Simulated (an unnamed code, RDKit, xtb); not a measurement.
# C3H6BF3O: which of the isomers drawn lies lowest?, part 2 of 2

A sample of isomers of C3H6BF3O is drawn. Aim: find which of them has the lowest free energy at 298.15 K, then its properties. The sample is small against all isomers, and the most stable one of this formula need not be in it.

xtb, the unnamed code and PySCF; isolated molecules. Earlier steps stand in the parts before.

### 7 Harmonic analysis of the finalists

In this search the thermal terms come from GFN2-xTB at its own nearest minimum. The first, c901c:

File start.xyz:

```xyz
14
c901c
C      0.769490    -2.253821     1.304947
C      0.643184     0.076508     0.919748
C      1.031178     1.080121    -0.157391
B      2.529123     0.885005    -0.599169
F     -0.573353    -2.465877     1.585107
F      2.916956     0.946013    -1.872038
F      3.492472     0.687732     0.304267
O      0.944627    -1.226304     0.404010
H      1.183433    -3.170419     0.833173
H      1.275411    -2.040802     2.280405
H      1.229424     0.249998     1.854127
H     -0.435711     0.139280     1.180868
H      0.355802     0.996092    -1.032421
H      0.912082     2.112077     0.241221
```

Run with:

```bash
xtb start.xyz --gfn 2 --ohess tight
```

The program printed, cut to the lines that bear on the results:

```text
* xtb version 6.7.1
[...]
          :  # basis functions                  38          :
[...]
          :  # electrons                        48          :
[...]
          :  Hamiltonian                  GFN2-xTB          :
[...]
          :  net charge                          0          :
          :  unpaired electrons                  0          :
[...]
   *** convergence criteria satisfied after 12 iterations ***
[...]
   *** GEOMETRY OPTIMIZATION CONVERGED AFTER 21 ITERATIONS ***
[...]
   *** convergence criteria satisfied after 3 iterations ***
[...]
         ::                     SUMMARY                     ::
         :::::::::::::::::::::::::::::::::::::::::::::::::::::
         :: total energy             -29.074965397507 Eh    ::
         :: gradient norm              0.000196162400 Eh/a0 ::
         :: HOMO-LUMO gap              5.373791141837 eV    ::
         ::.................................................::
         :: SCC energy               -29.252930422321 Eh    ::
         :: -> isotropic ES            0.084749069724 Eh    ::
         :: -> anisotropic ES          0.000362684280 Eh    ::
         :: -> anisotropic XC         -0.008874364855 Eh    ::
         :: -> dispersion             -0.007242769258 Eh    ::
         :: repulsion energy           0.177965024814 Eh    ::
         :: add. restraining           0.000000000000 Eh    ::
         :: total charge              -0.000000000000 e     ::
         :::::::::::::::::::::::::::::::::::::::::::::::::::::
[...]
        24        2.0000           -0.4369739             -11.8907 (HOMO)
        25                         -0.2394904              -6.5169 (LUMO)
[...]
molecular dipole:
                 x           y           z       tot (Debye)
 q only:       -0.139       0.465       0.223
   full:       -0.064       0.443       0.355       1.452
molecular quadrupole (traceless):
[...]
          | TOTAL ENERGY              -29.074965397508 Eh   |
          | TOTAL ENTHALPY            -28.967813632220 Eh   |
          | TOTAL FREE ENERGY         -29.012756896834 Eh   |
          | GRADIENT NORM               0.000196233351 Eh/α |
[...]
```

### 8 Zero-point energy and free-energy terms

As xtb prints them, at 298.15 K, with its own treatment of low modes:

```
 label                             SMILES     spin  lowest mode (cm⁻¹)  zero-point (kcal/mol)  G − E (kcal/mol)
 c901c                         FCOCCB(F)F  singlet                  27                   61.0              39.0
 c118a                       BOCCC(F)(F)F  singlet                  46                   58.9              37.4
c901ct  [CH2][CH2][O][CH2][F].[F][B][F] ‡  triplet                  46                   57.2              34.5
```

‡ marks the bonded skeleton alone, with all bonds drawn single: no Lewis structure was assigned that passes a check against the bond lengths.

### 9 Last filter: a higher level

Each finalist gets a single point at CCSD(T)/def2-SVP + MP2/def2-TZVPP - MP2/def2-SVP.

c901c, CCSD(T)/def2-SVP:

File input.yaml:

```yaml
crystal:
  periodic: [false, false, false]
  atoms:
    - {symbol: C, position_ang: [0.769490, -2.253821, 1.304947]}
    - {symbol: C, position_ang: [0.643184, 0.076508, 0.919748]}
    - {symbol: C, position_ang: [1.031178, 1.080121, -0.157391]}
    - {symbol: B, position_ang: [2.529123, 0.885005, -0.599169]}
    - {symbol: F, position_ang: [-0.573353, -2.465877, 1.585107]}
    - {symbol: F, position_ang: [2.916956, 0.946013, -1.872038]}
    - {symbol: F, position_ang: [3.492472, 0.687732, 0.304267]}
    - {symbol: O, position_ang: [0.944627, -1.226304, 0.404010]}
    - {symbol: H, position_ang: [1.183433, -3.170419, 0.833173]}
    - {symbol: H, position_ang: [1.275411, -2.040802, 2.280405]}
    - {symbol: H, position_ang: [1.229424, 0.249998, 1.854127]}
    - {symbol: H, position_ang: [-0.435711, 0.139280, 1.180868]}
    - {symbol: H, position_ang: [0.355802, 0.996092, -1.032421]}
    - {symbol: H, position_ang: [0.912082, 2.112077, 0.241221]}
basis:
  gaussian: {orbitals: def2-SVP}
correlation: {method: ccsd_t, frozen_orbitals: {F: 1, H: 0, C: 1, O: 1, B: 1}}
```

Run with:

```bash
dft run input.yaml --threads 4 --pin off --max-ram 7830MiB --events-out events.jsonl --progress --plain --runs-dir runs
```

The program printed, cut to the lines that bear on the results:

```text
Warning: RAYON_NUM_THREADS=4 ignored (pool sized by the plan → 4); use --threads N
Functional definition: HF
  name "HF"
[...]
1408 factors; integrals over basis functions are off by at most 1.1e-3 eV
[...]
mean field -14005.33456066 eV, -514.6865519477 hartree, gradient 2.4e-6 eV, S^2 0.000000; 0 other end points of the search recorded, 0 dependent functions left out
8 core orbitals not correlated: weight in the atoms' cores, before any rotation towards them, 1.000 or more for the frozen orbitals, at most 0.000 for the correlated occupied ones
reference -14005.33456066 eV, -514.6865519477 hartree; 24, 24 occupied and 110, 110 virtual orbitals, 1408 factors
second order -33.43036355 eV of doubles, -0.00000000 eV of singles
cycle   1  -33.88246791 eV  change   -4.5e-1 eV  update   1.3e-1
[...]
cycle   9  -34.81121645 eV  change   -1.2e-5 eV  update   1.8e-5
perturbative correction -0.80600123 eV, -0.0296199988 hartree
Total energy: -14040.95177834 eV, -515.9954605550 hartree
```

Run time: 48 s. Hardware: 4 threads of Arm Neoverse V1, shared host; peak memory 1.3 GiB.

### 10 c901c at MP2/def2-TZVPP

File input.yaml:

```yaml
crystal:
  periodic: [false, false, false]
  atoms:
    - symbol: C
      position_ang: [0.769490, -2.253821, 1.304947]
    - symbol: C
      position_ang: [0.643184, 0.076508, 0.919748]
    - symbol: C
      position_ang: [1.031178, 1.080121, -0.157391]
    - symbol: B
      position_ang: [2.529123, 0.885005, -0.599169]
    - symbol: F
      position_ang: [-0.573353, -2.465877, 1.585107]
    - symbol: F
      position_ang: [2.916956, 0.946013, -1.872038]
    - symbol: F
      position_ang: [3.492472, 0.687732, 0.304267]
    - symbol: O
      position_ang: [0.944627, -1.226304, 0.404010]
    - symbol: H
      position_ang: [1.183433, -3.170419, 0.833173]
    - symbol: H
      position_ang: [1.275411, -2.040802, 2.280405]
    - symbol: H
      position_ang: [1.229424, 0.249998, 1.854127]
    - symbol: H
      position_ang: [-0.435711, 0.139280, 1.180868]
    - symbol: H
      position_ang: [0.355802, 0.996092, -1.032421]
    - symbol: H
      position_ang: [0.912082, 2.112077, 0.241221]
basis:
  gaussian: {orbitals: def2-TZVPP}
magnetization: {spin_polarized: false, initial_magnetization: 0}
correlation: {method: mp2, frozen_orbitals: {F: 1, H: 0, C: 1, O: 1, B: 1}}
```

Run with:

```bash
dft run input.yaml --threads 4 --pin off --max-ram 7830MiB --events-out events.jsonl --progress --plain --runs-dir runs
```

The program printed:

```text
Warning: RAYON_NUM_THREADS=4 ignored (pool sized by the plan → 4); use --threads N
[... 2 set-up lines as earlier in the session ...]
  exchange = exact_x
  correlation = 0
2069 factors; integrals over basis functions are off by at most 1.1e-3 eV
mean field evaluation 1: about -14017.2294 eV, gradient 4.8e1 eV
mean field evaluation 2: about -14017.5540 eV, gradient 4.8e1 eV
mean field evaluation 4: about -14022.2180 eV, gradient 4.6e0 eV
mean field evaluation 8: about -14022.2916 eV, gradient 3.1e-1 eV
mean field -14022.29192219 eV, -515.3097234895 hartree, gradient 1.6e-6 eV, S^2 0.000000; 0 other end points of the search recorded, 0 dependent functions left out
8 core orbitals not correlated: weight in the atoms' cores, before any rotation towards them, 1.000 or more for the frozen orbitals, at most 0.000 for the correlated occupied ones
reference -14022.29192219 eV, -515.3097234895 hartree; 24, 24 occupied and 300, 300 virtual orbitals, 2069 factors
second order -43.03932332 eV of doubles, -0.00000000 eV of singles
Total energy: -14065.33124551 eV, -516.8913894485 hartree
```

Wall time 14 s (4 threads of Arm Neoverse V1, shared host); peak memory 1.1 GiB.

### 11 c118a at CCSD(T)/def2-SVP

File input.yaml:

```yaml
crystal:
  periodic: [false, false, false]
  atoms:
    - symbol: C
      position_ang: [0.113366, -0.069212, -0.815635]
    - symbol: C
      position_ang: [-1.184322, 0.016155, -0.015949]
    - symbol: C
      position_ang: [-0.947336, 0.074509, 1.479094]
    - symbol: B
      position_ang: [0.088083, -1.062288, -3.038548]
    - symbol: F
      position_ang: [-0.201902, 1.155204, 1.823281]
    - symbol: F
      position_ang: [-2.112155, 0.148906, 2.159413]
    - symbol: F
      position_ang: [-0.284788, -1.025001, 1.920381]
    - symbol: O
      position_ang: [-0.181551, -0.028935, -2.209127]
    - symbol: H
      position_ang: [0.608010, -2.080232, -2.604070]
    - symbol: H
      position_ang: [-0.215693, -0.908970, -4.205291]
    - symbol: H
      position_ang: [0.668845, -0.997249, -0.559245]
    - symbol: H
      position_ang: [0.757588, 0.802141, -0.577238]
    - symbol: H
      position_ang: [-1.752760, 0.921164, -0.308730]
    - symbol: H
      position_ang: [-1.825283, -0.864373, -0.222665]
basis:
  gaussian: {orbitals: def2-SVP}
correlation: {method: ccsd_t, frozen_orbitals: {F: 1, H: 0, C: 1, O: 1, B: 1}}
```

Run with:

```bash
dft run input.yaml --threads 4 --pin off --max-ram 7830MiB --events-out events.jsonl --progress --plain --runs-dir runs
```

The program printed, cut to the lines that bear on the results:

```text
Warning: RAYON_NUM_THREADS=4 ignored (pool sized by the plan → 4); use --threads N
[... 2 set-up lines as earlier in the session ...]
[...]
1410 factors; integrals over basis functions are off by at most 1.2e-3 eV
[...]
mean field -14003.05675241 eV, -514.6028440385 hartree, gradient 1.5e-6 eV, S^2 0.000000; 0 other end points of the search recorded, 0 dependent functions left out
8 core orbitals not correlated: weight in the atoms' cores, before any rotation towards them, 1.000 or more for the frozen orbitals, at most 0.000 for the correlated occupied ones
reference -14003.05675241 eV, -514.6028440385 hartree; 24, 24 occupied and 110, 110 virtual orbitals, 1410 factors
second order -33.41788859 eV of doubles, -0.00000000 eV of singles
cycle   1  -33.87642509 eV  change   -4.6e-1 eV  update   1.3e-1
[...]
cycle   9  -34.85312441 eV  change   -3.5e-5 eV  update   2.5e-5
perturbative correction -0.84033025 eV, -0.0308815671 hartree
Total energy: -14038.75020707 eV, -515.9145543033 hartree
```

Run time: 47 s. Hardware: 4 threads of Arm Neoverse V1, shared host; peak memory 1.3 GiB.

### 12 Free energies and the winner

Energies in kcal/mol from c901c; G adds the thermal terms to the CCSD(T)/def2-SVP + MP2/def2-TZVPP - MP2/def2-SVP energy.

```
 label                             SMILES     spin  PBE-D3(BJ)/def2-SVP  HF/def2-SVP  MP2/def2-SVP  CCSD(T)/def2-SVP + MP2/def2-TZVPP - MP2/def2-SVP      G  share at equilibrium     T1
 c901c                         FCOCCB(F)F  singlet                  0.0          0.0           0.0                                               0.0    0.0               100.0 %  0.012
 c118a                       BOCCC(F)(F)F  singlet                 48.3         52.5          52.8                                              53.3   51.7               < 0.1 %  0.013
c901ct  [CH2][CH2][O][CH2][F].[F][B][F] ‡  triplet                102.1         88.5         107.2                                             105.7  101.2               < 0.1 %  0.013
```

‡ marks the bonded skeleton alone, with all bonds drawn single: no Lewis structure was assigned that passes a check against the bond lengths.

Lowest found: c901c, `FCOCCB(F)F`, a singlet. Bond lengths: C2–C3 1.523 Å, C3–B4 1.574 Å, C1–F5 1.388 Å, B4–F6 1.332 Å, B4–F7 1.335 Å, C1–O8 1.378 Å, C2–O8 1.433 Å, C1–H9 1.111 Å, C1–H10 1.119 Å, C2–H11 1.117 Å, C2–H12 1.112 Å, C3–H13 1.109 Å, C3–H14 1.113 Å. Some angles: C2–C3–B4 111.1°, C3–C2–O8 106.9°, C3–B4–F6 122.7°, C3–B4–F7 121.0°, F6–B4–F7 116.3°, F5–C1–O8 111.6°, C1–O8–C2 114.6°, C2–C3–H13 110.7°, C2–C3–H14 109.3°, B4–C3–H13 110.4°.

```xyz
14

C     0.7695   -2.2538    1.3049
C     0.6432    0.0765    0.9197
C     1.0312    1.0801   -0.1574
B     2.5291    0.8850   -0.5992
F    -0.5734   -2.4659    1.5851
F     2.9170    0.9460   -1.8720
F     3.4925    0.6877    0.3043
O     0.9446   -1.2263    0.4040
H     1.1834   -3.1704    0.8332
H     1.2754   -2.0408    2.2804
H     1.2294    0.2500    1.8541
H    -0.4357    0.1393    1.1809
H     0.3558    0.9961   -1.0324
H     0.9121    2.1121    0.2412
```

### 13 Results

What follows sums up all 2 parts.

| quantity | value |
| --- | --- |
| lowest structure found | FCOCCB(F)F, singlet |
| next finalist | BOCCC(F)(F)F, singlet, 51.7 kcal/mol higher in G |
| share at equilibrium, among the finalists | 100.0 % |
| funnel | 11 starts, 10 minima at GFN2-xTB, 6 screening runs, 3 relaxed, 3 ranked |

The lowest structure found is `FCOCCB(F)F`. The margin of 51.7 kcal/mol over the next finalist is beyond the usual error of the last level; it says nothing of structures that weren't ranked. PBE-D3(BJ)/def2-SVP, HF/def2-SVP and MP2/def2-SVP already put its bonding pattern lowest among the structures in one piece. 2 minima inside the window were never screened. Lowest found is not proven lowest: the search is finite, and each finalist counts with one conformer. Only 4 drawn patterns were tried, so whole families of isomers are missing, and the result ranks this sample alone. The lowest isomer need not be the one that is made and kept in a bottle, which depends on barriers.
